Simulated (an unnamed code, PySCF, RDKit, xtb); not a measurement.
# Which structure has the formula CH6FGeNO?, part 2 of 2

Only the formula CH6FGeNO is given. Aim: find the structure of lowest free energy at 298.15 K, then its properties.

xtb, the unnamed code and PySCF; isolated molecules. Earlier steps stand in the parts before.

### 8 Zero-point energy and free-energy terms

At 298.15 K and 1 atm, ideal gas, rigid rotor and harmonic oscillator:

```tsv
label	SMILES	spin	point group	lowest mode (cm⁻¹)	zero-point (kcal/mol)	G − E (kcal/mol)
c779a	[CH3][Ge@]([NH2])([OH])[F]	singlet	C1	70	49.4	28.4
c001a	C[NH][Ge@H]([OH])[F]	singlet	C1	49	49.5	28.6
c231a	C[O][Ge@H]([NH2])[F]	singlet	C1	53	49.3	28.2
```

Chiral structures get −RT ln 2 for their mirror image.

### 9 Last filter: a higher level

Each finalist gets a single point at CCSD(T)/def2-SVP + MP2/def2-TZVPP - MP2/def2-SVP.

c779a, CCSD(T)/def2-SVP:

The input, input.yaml:

```yaml
crystal:
  periodic: [false, false, false]
  atoms:
    - symbol: C
      position_ang: [-2.329254, 0.205897, -1.077854]
    - symbol: F
      position_ang: [-0.923168, 2.768035, -0.458935]
    - symbol: Ge
      position_ang: [-1.298492, 1.199637, 0.207325]
    - symbol: "N"
      position_ang: [0.339922, 0.623090, 0.740370]
    - symbol: O
      position_ang: [-2.323055, 1.433090, 1.621844]
    - symbol: H
      position_ang: [-3.341188, 0.630671, -1.133477]
    - symbol: H
      position_ang: [-1.857043, 0.262519, -2.068047]
    - symbol: H
      position_ang: [-2.406124, -0.847634, -0.773660]
    - symbol: H
      position_ang: [0.482216, -0.380585, 0.794328]
    - symbol: H
      position_ang: [1.112129, 1.056381, 0.241993]
    - symbol: H
      position_ang: [-1.810562, 1.763762, 2.368656]
basis:
  gaussian:
    orbitals: def2-SVP
correlation:
  method: ccsd_t
  frozen_orbitals: {Ge: 9, C: 1, O: 1, F: 1, "N": 1, H: 0}
```

Run with:

```console
dft run input.yaml --threads 2 --pin off --max-ram 4350MiB --events-out events.jsonl --progress --plain --runs-dir runs
```

What it wrote (excerpt; [...] marks lines left out):

```text
Warning: RAYON_NUM_THREADS=2 ignored (pool sized by the plan → 2); use --threads N
Functional definition: HF
  name "HF"
[...]
1173 factors; integrals over basis functions are off by at most 1.4e-3 eV
[...]
mean field -63813.42848111 eV, -2345.1002423856 hartree, gradient 9.3e-6 eV, S^2 0.000000; 0 other end points of the search recorded, 0 dependent functions left out
13 core orbitals not correlated: weight in the atoms' cores, before any rotation towards them, 1.000 or more for the frozen orbitals, at most 0.000 for the correlated occupied ones
reference -63813.42848111 eV, -2345.1002423856 hartree; 21, 21 occupied and 84, 84 virtual orbitals, 1173 factors
second order -25.00316629 eV of doubles, -0.00000000 eV of singles
cycle   1  -24.98156102 eV  change    2.2e-2 eV  update   1.1e-1
[...]
cycle   9  -25.69562005 eV  change    4.2e-6 eV  update   1.6e-5
perturbative correction -0.61021702 eV, -0.0224250620 hartree
Total energy: -63839.73431819 eV, -2346.0669640675 hartree
```

Wall time 79 s (2 threads of AMD EPYC (Zen 3), shared host); peak memory 0.71 GiB.

### 10 c779a at MP2/def2-TZVPP

The input, input.yaml:

```yaml
basis:
  gaussian:
    orbitals: def2-TZVPP
crystal:
  periodic: [false, false, false]
  atoms:
    - {symbol: C, position_ang: [-2.329254, 0.205897, -1.077854]}
    - {symbol: F, position_ang: [-0.923168, 2.768035, -0.458935]}
    - {symbol: Ge, position_ang: [-1.298492, 1.199637, 0.207325]}
    - {symbol: N, position_ang: [0.339922, 0.623090, 0.740370]}
    - {symbol: O, position_ang: [-2.323055, 1.433090, 1.621844]}
    - {symbol: H, position_ang: [-3.341188, 0.630671, -1.133477]}
    - {symbol: H, position_ang: [-1.857043, 0.262519, -2.068047]}
    - {symbol: H, position_ang: [-2.406124, -0.847634, -0.773660]}
    - {symbol: H, position_ang: [0.482216, -0.380585, 0.794328]}
    - {symbol: H, position_ang: [1.112129, 1.056381, 0.241993]}
    - {symbol: H, position_ang: [-1.810562, 1.763762, 2.368656]}
correlation:
  method: mp2
  frozen_orbitals: {Ge: 9, C: 1, O: 1, F: 1, "N": 1, H: 0}
```

Run with:

```console
dft run input.yaml --threads 2 --pin off --max-ram 4350MiB --events-out events.jsonl --progress --plain --runs-dir runs
```

What it wrote (excerpt; [...] marks lines left out):

```text
Warning: RAYON_NUM_THREADS=2 ignored (pool sized by the plan → 2); use --threads N
Functional definition: HF
  name "HF"
[...]
1567 factors; integrals over basis functions are off by at most 1.2e-3 eV
[...]
mean field -63830.01151390 eV, -2345.7096576001 hartree, gradient 1.0e-6 eV, S^2 0.000000; 0 other end points of the search recorded, 0 dependent functions left out
13 core orbitals not correlated: weight in the atoms' cores, before any rotation towards them, 1.000 or more for the frozen orbitals, at most 0.000 for the correlated occupied ones
reference -63830.01151390 eV, -2345.7096576001 hartree; 21, 21 occupied and 222, 222 virtual orbitals, 1567 factors
second order -31.01350545 eV of doubles, -0.00000000 eV of singles
Total energy: -63861.02501935 eV, -2346.8493829037 hartree
```

It took 25 s on 2 threads of AMD EPYC (Zen 3), shared host; peak memory 0.67 GiB.

### 11 c001a at CCSD(T)/def2-SVP

The input, input.yaml:

```yaml
crystal:
  periodic: [false, false, false]
  atoms:
    - {symbol: C, position_ang: [-2.815343, 1.110255, 0.410035]}
    - {symbol: F, position_ang: [1.343487, 1.158124, 0.303014]}
    - {symbol: Ge, position_ang: [-0.132700, 0.783947, -0.537066]}
    - {symbol: N, position_ang: [-1.401928, 1.302555, 0.636602]}
    - {symbol: O, position_ang: [-0.282122, -0.950839, -0.799185]}
    - {symbol: H, position_ang: [-3.306159, 1.928207, -0.152252]}
    - {symbol: H, position_ang: [-3.355650, 0.992560, 1.364391]}
    - {symbol: H, position_ang: [-2.975361, 0.180543, -0.158191]}
    - {symbol: H, position_ang: [-1.164238, 2.095711, 1.222409]}
    - {symbol: H, position_ang: [-0.032018, 1.402304, -1.932200]}
    - {symbol: H, position_ang: [-0.413004, -1.423948, 0.031061]}
basis:
  gaussian:
    orbitals: def2-SVP
correlation:
  method: ccsd_t
  frozen_orbitals: {Ge: 9, C: 1, O: 1, F: 1, "N": 1, H: 0}
```

Run with:

```console
dft run input.yaml --threads 2 --pin off --max-ram 4350MiB --events-out events.jsonl --progress --plain --runs-dir runs
```

What it wrote (excerpt; [...] marks lines left out):

```text
Warning: RAYON_NUM_THREADS=2 ignored (pool sized by the plan → 2); use --threads N
Functional definition: HF
  name "HF"
[...]
1169 factors; integrals over basis functions are off by at most 1.4e-3 eV
[...]
mean field -63812.72816563 eV, -2345.0745062662 hartree, gradient 9.4e-7 eV, S^2 0.000000; 0 other end points of the search recorded, 0 dependent functions left out
13 core orbitals not correlated: weight in the atoms' cores, before any rotation towards them, 1.000 or more for the frozen orbitals, at most 0.000 for the correlated occupied ones
reference -63812.72816563 eV, -2345.0745062662 hartree; 21, 21 occupied and 84, 84 virtual orbitals, 1169 factors
second order -24.93848580 eV of doubles, -0.00000000 eV of singles
cycle   1  -24.93280600 eV  change    5.7e-3 eV  update   1.1e-1
[...]
cycle   9  -25.68612482 eV  change    6.1e-7 eV  update   1.9e-5
perturbative correction -0.61211539 eV, -0.0224948257 hartree
Total energy: -63839.02640584 eV, -2346.0409487682 hartree
```

Wall time 58 s (2 threads of AMD EPYC (Zen 3), shared host); peak memory 0.7 GiB.

### 12 The ranking

Energies in kcal/mol from c779a; G adds the thermal terms to the CCSD(T)/def2-SVP + MP2/def2-TZVPP - MP2/def2-SVP energy. The columns left of the relaxed level are at the tight-binding geometries.

```tsv
label	SMILES	spin	GFN2-xTB	HF/STO-3G	r2SCAN-D4/def2-SVP	PBE0-D3(BJ)/def2-SVP	HF/def2-SVP	MP2/def2-SVP	CCSD(T)/def2-SVP + MP2/def2-TZVPP - MP2/def2-SVP	G	share at equilibrium	T1
c779a	[CH3][Ge@]([NH2])([OH])[F]	singlet	0.0	0.0	0.0	0.0	0.0	0.0	0.0	0.0	100.0 %	0.011
c001a	C[NH][Ge@H]([OH])[F]	singlet	1.1	12.0	18.0	17.2	16.1	17.6	21.1	21.4	< 0.1 %	0.011
c231a	C[O][Ge@H]([NH2])[F]	singlet	9.4	7.6	21.2	21.6	19.2	22.6	25.2	25.1	< 0.1 %	0.011
```

Lowest found: c779a, `[CH3][Ge@]([NH2])([OH])[F]`, a singlet of point group C1. Bond lengths: C1–Ge3 1.924 Å, F2–Ge3 1.745 Å, Ge3–N4 1.817 Å, Ge3–O5 1.762 Å, C1–H6 1.099 Å, C1–H7 1.098 Å, C1–H8 1.099 Å, N4–H9 1.015 Å, N4–H10 1.016 Å, O5–H11 0.964 Å. Some angles: C1–Ge3–F2 108.9°, C1–Ge3–N4 121.0°, C1–Ge3–O5 107.0°, F2–Ge3–N4 101.7°, F2–Ge3–O5 108.2°, N4–Ge3–O5 109.3°, Ge3–C1–H6 109.1°, Ge3–C1–H7 110.2°, Ge3–C1–H8 110.3°, Ge3–N4–H9 117.1°.

```xyz
11

C    -2.3293    0.2059   -1.0779
F    -0.9232    2.7680   -0.4589
Ge   -1.2985    1.1996    0.2073
N     0.3399    0.6231    0.7404
O    -2.3231    1.4331    1.6218
H    -3.3412    0.6307   -1.1335
H    -1.8570    0.2625   -2.0680
H    -2.4061   -0.8476   -0.7737
H     0.4822   -0.3806    0.7943
H     1.1121    1.0564    0.2420
H    -1.8106    1.7638    2.3687
```

### 13 Density, orbitals and dipole (PBE0/def2-SVPD)

The input, input.yaml:

```yaml
basis:
  gaussian:
    orbitals: def2-SVPD
crystal:
  periodic: [false, false, false]
  atoms:
    - {symbol: C, position_ang: [-2.329254, 0.205897, -1.077854]}
    - {symbol: F, position_ang: [-0.923168, 2.768035, -0.458935]}
    - {symbol: Ge, position_ang: [-1.298492, 1.199637, 0.207325]}
    - {symbol: "N", position_ang: [0.339922, 0.623090, 0.740370]}
    - {symbol: O, position_ang: [-2.323055, 1.433090, 1.621844]}
    - {symbol: H, position_ang: [-3.341188, 0.630671, -1.133477]}
    - {symbol: H, position_ang: [-1.857043, 0.262519, -2.068047]}
    - {symbol: H, position_ang: [-2.406124, -0.847634, -0.773660]}
    - {symbol: H, position_ang: [0.482216, -0.380585, 0.794328]}
    - {symbol: H, position_ang: [1.112129, 1.056381, 0.241993]}
    - {symbol: H, position_ang: [-1.810562, 1.763762, 2.368656]}
output:
  forces: true
  orbitals: {seedname: orbitals}
hamiltonian:
  xc: pbe0
```

Run with:

```console
dft run input.yaml --threads 2 --pin off --max-ram 4350MiB --events-out events.jsonl --progress --plain --runs-dir runs
```

What it wrote (excerpt; [...] marks lines left out):

```text
Warning: RAYON_NUM_THREADS=2 ignored (pool sized by the plan → 2); use --threads N
Functional definition: PBE0
  name "PBE0"
[...]
1542 factors; their error is unknown
[...]
mean field -63882.69988939 eV, -2347.6459196858 hartree, gradient 5.4e-5 eV, S^2 0.000000; 0 other end points of the search recorded, 0 dependent functions left out
[...]
reference -63882.69992683 eV, -2347.6459210619 hartree; 34, 34 occupied and 138, 138 virtual orbitals, 1542 factors
[...]
Atom 6 at    -1.857043     0.262519    -2.068047 Å, force    -0.005646    -0.004415     0.038732 eV/Å
Atom 7 at    -2.406124    -0.847634    -0.773660 Å, force     0.003694     0.037160    -0.005256 eV/Å
Atom 8 at     0.482216    -0.380585     0.794328 Å, force     0.011274     0.080095     0.044332 eV/Å
Atom 9 at     1.112129     1.056381     0.241993 Å, force    -0.028207    -0.036520     0.055845 eV/Å
Atom 10 at    -1.810562     1.763762     2.368656 Å, force    -0.125008    -0.027643     0.009773 eV/Å
Dipole moment:     0.231361    -0.566451    -0.111129 e Å
```

Run time: 28 s. Hardware: 2 threads of AMD EPYC (Zen 3), shared host; peak memory 0.51 GiB.

### 14 Frequencies after a tight-binding relaxation (GFN2-xTB)

The input, start.xyz:

```xyz
11
c779a
C     -2.329254     0.205897    -1.077854
F     -0.923168     2.768035    -0.458935
Ge    -1.298492     1.199637     0.207325
N      0.339922     0.623090     0.740370
O     -2.323055     1.433090     1.621844
H     -3.341188     0.630671    -1.133477
H     -1.857043     0.262519    -2.068047
H     -2.406124    -0.847634    -0.773660
H      0.482216    -0.380585     0.794328
H      1.112129     1.056381     0.241993
H     -1.810562     1.763762     2.368656
```

Run with:

```console
xtb start.xyz --gfn 2 --ohess tight
```

What it wrote (excerpt; [...] marks lines left out):

```text
[...]
         ::                     SUMMARY                     ::
         :::::::::::::::::::::::::::::::::::::::::::::::::::::
         :: total energy             -18.920093253302 Eh    ::
         :: gradient norm              0.000166455456 Eh/a0 ::
         :: HOMO-LUMO gap              6.663194034883 eV    ::
         ::.................................................::
         :: SCC energy               -19.048966523202 Eh    ::
         :: -> isotropic ES            0.043428897167 Eh    ::
         :: -> anisotropic ES         -0.000712194300 Eh    ::
         :: -> anisotropic XC          0.004030653744 Eh    ::
         :: -> dispersion             -0.005534747853 Eh    ::
         :: repulsion energy           0.128873269900 Eh    ::
         :: add. restraining           0.000000000000 Eh    ::
         :: total charge               0.000000000000 e     ::
         :::::::::::::::::::::::::::::::::::::::::::::::::::::
[...]
          | TOTAL ENERGY              -18.920093253339 Eh   |
          | TOTAL ENTHALPY            -18.835765579214 Eh   |
          | TOTAL FREE ENERGY         -18.879116055760 Eh   |
          | GRADIENT NORM               0.000166475395 Eh/α |
[...]
```

### 15 Electronic excitations (TD-PBE0/def2-SVPD)

An in-house driver calls PySCF's response routines at TD-PBE0/def2-SVPD; it has no typed input.

What it wrote:

```text
coarse grid: 43032 points
cycle   1  E = -2347.4732964769  dE = -2.936e-01  |g| = 9.878e-01  |ddm| = 4.077e+00
cycle   2  E = -2347.2243009223  dE =  2.490e-01  |g| = 1.553e+00  |ddm| = 2.740e+00
cycle   3  E = -2347.6419221637  dE = -4.176e-01  |g| = 1.375e-01  |ddm| = 1.545e+00
cycle   4  E = -2347.6455212384  dE = -3.599e-03  |g| = 4.765e-02  |ddm| = 1.923e-01
cycle   5  E = -2347.6459395671  dE = -4.183e-04  |g| = 1.283e-02  |ddm| = 6.775e-02
cycle   6  E = -2347.6459725214  dE = -3.295e-05  |g| = 3.543e-03  |ddm| = 1.469e-02
cycle   7  E = -2347.6459751684  dE = -2.647e-06  |g| = 6.012e-04  |ddm| = 4.658e-03
final grid: 90288 points
cycle   8  E = -2347.6459601823  dE =  6.402e-08  |g| = 9.864e-04  |ddm| = 4.389e-03
cycle   9  E = -2347.6459598950  dE =  2.873e-07  |g| = 1.600e-03  |ddm| = 2.401e-03
cycle  10  E = -2347.6459603603  dE = -4.653e-07  |g| = 5.079e-05  |ddm| = 1.535e-03
cycle  11  E = -2347.6459603607  dE = -4.466e-10  |g| = 1.111e-05  |ddm| = 7.353e-05
converged SCF energy = -2347.6459603607

Static polarisability (au): isotropic 53.420, principal 48.351 52.663 59.246

Singlet excitations
state   eV       nm        f      main configurations
  1   6.5129    190.4   0.08738   H->L 0.96
  2   7.7809    159.3   0.00724   H->L+1 0.38, H->L+3 0.27, H->L+2 0.27
  3   7.8300    158.3   0.03627   H-1->L 0.87
  4   7.9237    156.5   0.00358   H->L+3 0.59, H->L+1 0.33
  5   8.1774    151.6   0.01565   H->L+2 0.63, H->L+1 0.24
  6   8.5900    144.3   0.01067   H->L+4 0.78
  7   8.6569    143.2   0.11076   H-2->L 0.80, H-3->L 0.09
  8   8.7349    141.9   0.04670   H-3->L 0.80, H-2->L 0.10

Triplet excitations (Tamm-Dancoff, eV): 6.0949 7.3927 7.5319
```

The roots found:

```tsv
excited state	energy (eV)	strength
1	6.513	0.0874
2	7.781	0.0072
3	7.830	0.0363
4	7.924	0.0036
5	8.177	0.0157
6	8.590	0.0107
7	8.657	0.1108
8	8.735	0.0467
```

### 16 NMR shieldings (GIAO PBE0/pcSseg-1)

An in-house driver calls PySCF's response routines at GIAO PBE0/pcSseg-1; it has no typed input.

What it wrote:

```text
coarse grid: 43032 points
cycle   1  E = -2347.6287997427  dE = -3.125e-01  |g| = 1.308e+00  |ddm| = 3.075e+00
cycle   2  E = -2347.3613128234  dE =  2.675e-01  |g| = 1.821e+00  |ddm| = 1.753e+00
cycle   3  E = -2347.8356745287  dE = -4.744e-01  |g| = 1.910e-01  |ddm| = 1.190e+00
cycle   4  E = -2347.8412618522  dE = -5.587e-03  |g| = 8.205e-02  |ddm| = 1.601e-01
cycle   5  E = -2347.8424094339  dE = -1.148e-03  |g| = 1.443e-02  |ddm| = 5.515e-02
cycle   6  E = -2347.8424454060  dE = -3.597e-05  |g| = 5.230e-03  |ddm| = 1.266e-02
cycle   7  E = -2347.8424507734  dE = -5.367e-06  |g| = 8.816e-04  |ddm| = 4.075e-03
final grid: 90288 points
cycle   8  E = -2347.8424038873  dE =  3.455e-08  |g| = 1.162e-03  |ddm| = 1.503e-03
cycle   9  E = -2347.8424036341  dE =  2.532e-07  |g| = 1.736e-03  |ddm| = 1.868e-03
cycle  10  E = -2347.8424041224  dE = -4.883e-07  |g| = 1.233e-04  |ddm| = 1.047e-03
cycle  11  E = -2347.8424041255  dE = -3.110e-09  |g| = 3.138e-05  |ddm| = 1.204e-04
cycle  12  E = -2347.8424041256  dE = -1.064e-10  |g| = 2.643e-06  |ddm| = 1.546e-05
converged SCF energy = -2347.8424041256

GIAO shielding tensors (ppm)
atom      isotropic    diamagn.    paramagn.     s11        s22        s33       span
  0 C      185.916     255.129     -69.213    178.723    183.213    195.814     17.091
  1 F      342.147     477.155    -135.008    287.714    345.414    393.313    105.599
  2 Ge    1246.370    2756.556   -1510.185   1173.646   1231.167   1334.298    160.652
  3 N      242.602     324.826     -82.224    203.743    249.957    274.107     70.363
  4 O      264.812     393.513    -128.701    236.364    253.185    304.886     68.523
  5 H       30.381      26.029       4.352     25.015     27.763     38.364     13.349
  6 H       30.873      30.725       0.148     25.906     27.976     38.737     12.831
  7 H       30.885      31.397      -0.512     26.098     28.031     38.525     12.427
  8 H       31.033      34.875      -3.842     23.497     26.402     43.200     19.704
  9 H       30.717      33.485      -2.768     22.987     26.360     42.804     19.817
 10 H       29.757      31.396      -1.639     21.561     24.264     43.446     21.885
```

Isotropic shieldings (absolute, not shifts):

```tsv
atoms	shielding (ppm)
C1	185.9
F2	342.1
Ge3	1246.4
N4	242.6
O5	264.8
H6	30.38
H7	30.87
H8	30.88
H9	31.03
H10	30.72
H11	29.76
```

### 17 The cation at the same geometry (PBE0/def2-SVPD)

Edit input.yaml of step 13 so:

```diff
@@ -1,4 +1 @@
-basis:
-  gaussian:
-    orbitals: def2-SVPD
 crystal:
@@ -17,5 +14,9 @@
     - {symbol: H, position_ang: [-1.810562, 1.763762, 2.368656]}
-output:
-  forces: true
-  orbitals: {seedname: orbitals}
+basis:
+  gaussian:
+    orbitals: def2-SVPD
+total_charge: 1
+magnetization:
+  spin_polarized: true
+  initial_magnetization: 1
 hamiltonian:
```

Run with:

```console
dft run input.yaml --threads 2 --pin off --max-ram 4350MiB --events-out events.jsonl --progress --plain --runs-dir runs
```

What it wrote (excerpt; [...] marks lines left out):

```text
Warning: RAYON_NUM_THREADS=2 ignored (pool sized by the plan → 2); use --threads N
Functional definition: PBE0
  name "PBE0"
[...]
1542 factors; their error is unknown
[...]
mean field -63872.57836185 eV, -2347.2739604095 hartree, gradient 2.9e-5 eV, S^2 0.757990; 2 other end points of the search recorded, 0 dependent functions left out
reference -63872.57840019 eV, -2347.2739618183 hartree; 34, 33 occupied and 138, 139 virtual orbitals, 1542 factors
Total energy: -63872.57840019 eV, -2347.2739618183 hartree
```

Run time: 45 s. Hardware: 2 threads of AMD EPYC (Zen 3), shared host; peak memory 0.66 GiB.

Difference from the parent: 10.12 eV.

### 18 The anion at the same geometry (PBE0/def2-SVPD)

Edit input.yaml of step 17 so:

```diff
@@ -17,3 +17,3 @@
     orbitals: def2-SVPD
-total_charge: 1
+total_charge: -1
 magnetization:
@@ -22,2 +22,4 @@
 hamiltonian:
-  xc: pbe0
+  xc: {name: PBE0}
+scf:
+  lower_state_search: off
```

Run with:

```console
dft run input.yaml --threads 2 --pin off --max-ram 4350MiB --events-out events.jsonl --progress --plain --runs-dir runs
```

What it wrote (excerpt; [...] marks lines left out):

```text
Warning: RAYON_NUM_THREADS=2 ignored (pool sized by the plan → 2); use --threads N
Functional definition: PBE0
  name "PBE0"
[...]
1542 factors; their error is unknown
[...]
mean field -63881.61846495 eV, -2347.6061780708 hartree, gradient 6.9e-6 eV, S^2 0.750504; 0 other end points of the search recorded, 0 dependent functions left out
reference -63881.61850622 eV, -2347.6061795875 hartree; 35, 34 occupied and 137, 138 virtual orbitals, 1542 factors
Total energy: -63881.61850622 eV, -2347.6061795875 hartree
Checks for a lower state left out: stability, starts, cluster_reference, orbital_swaps, neighbouring_geometries, increment
```

It took 23 s on 2 threads of AMD EPYC (Zen 3), shared host; peak memory 0.58 GiB.

Parent less the species with the added electron: -1.08 eV. The extra electron isn't bound at this geometry, so the number measures the basis, not the molecule.

### 19 The triplet at the same geometry (PBE0/def2-SVPD)

Edit input.yaml of step 18 so:

```diff
@@ -17,9 +17,7 @@
     orbitals: def2-SVPD
-total_charge: -1
+total_charge: 0
 magnetization:
   spin_polarized: true
-  initial_magnetization: 1
+  initial_magnetization: 2
 hamiltonian:
   xc: {name: PBE0}
-scf:
-  lower_state_search: off
```

Run with:

```console
dft run input.yaml --threads 2 --pin off --max-ram 4350MiB --events-out events.jsonl --progress --plain --runs-dir runs
```

What it wrote (excerpt; [...] marks lines left out):

```text
Warning: RAYON_NUM_THREADS=2 ignored (pool sized by the plan → 2); use --threads N
Functional definition: PBE0
  name "PBE0"
[...]
1542 factors; their error is unknown
[...]
mean field -63876.57536165 eV, -2347.4208474428 hartree, gradient 3.0e-5 eV, S^2 2.004948; 0 other end points of the search recorded, 0 dependent functions left out
reference -63876.57540808 eV, -2347.4208491489 hartree; 35, 33 occupied and 137, 139 virtual orbitals, 1542 factors
Total energy: -63876.57540808 eV, -2347.4208491489 hartree
```

It took 33 s on 2 threads of AMD EPYC (Zen 3), shared host; peak memory 0.67 GiB.

It lies 6.12 eV above the singlet.

### 20 Summary of results

The summary covers parts 1 to 2.

| quantity | value |
| --- | --- |
| lowest structure found | [CH3][Ge@]([NH2])([OH])[F], singlet, C1 |
| next finalist | C[NH][Ge@H]([OH])[F], singlet, 21.4 kcal/mol higher in G |
| share at equilibrium, among the finalists | 100.0 % |
| funnel | 164 starts, 154 minima at GFN2-xTB, 20 screening runs, 3 relaxed, 3 ranked |
| harmonic wavenumbers, lowest and highest (PBE0-D3(BJ)/def2-SVP) | 70 and 3896 cm⁻¹ |
| rotational constants, same geometry | 0.1172, 0.1059, 0.102 cm⁻¹ |
| dipole moment (PBE0/def2-SVPD) | 2.99 D |
| HOMO energy (PBE0/def2-SVPD) | -7.90 eV |
| LUMO energy (PBE0/def2-SVPD) | -0.12 eV |
| HOMO–LUMO gap (PBE0/def2-SVPD) | 7.79 eV |
| lowest excitation (TD-PBE0/def2-SVPD) | 6.51 eV (f = 0.087) |
| strongest of the states computed, same level | 8.66 eV (f = 0.111) |
| lowest triplet excitation, same level, Tamm-Dancoff | 6.09 eV |
| vertical ionisation energy | 10.12 eV |
| vertical electron affinity | -1.08 eV (unbound: the value depends on the basis) |
| vertical triplet less singlet | +6.12 eV |

In words: The search ends on `[CH3][Ge@]([NH2])([OH])[F]`. The margin of 21.4 kcal/mol over the next finalist is beyond the usual error of the last level; it says nothing of structures that weren't ranked. GFN2-xTB, HF/STO-3G, r2SCAN-D4/def2-SVP, PBE0-D3(BJ)/def2-SVP, HF/def2-SVP and MP2/def2-SVP already put its bonding pattern lowest among the structures in one piece. 4 minima inside the window were never screened. Lowest found is not proven lowest: the search is finite, and each finalist counts with one conformer. Patterns outside the rules of the enumeration were met only by chance.
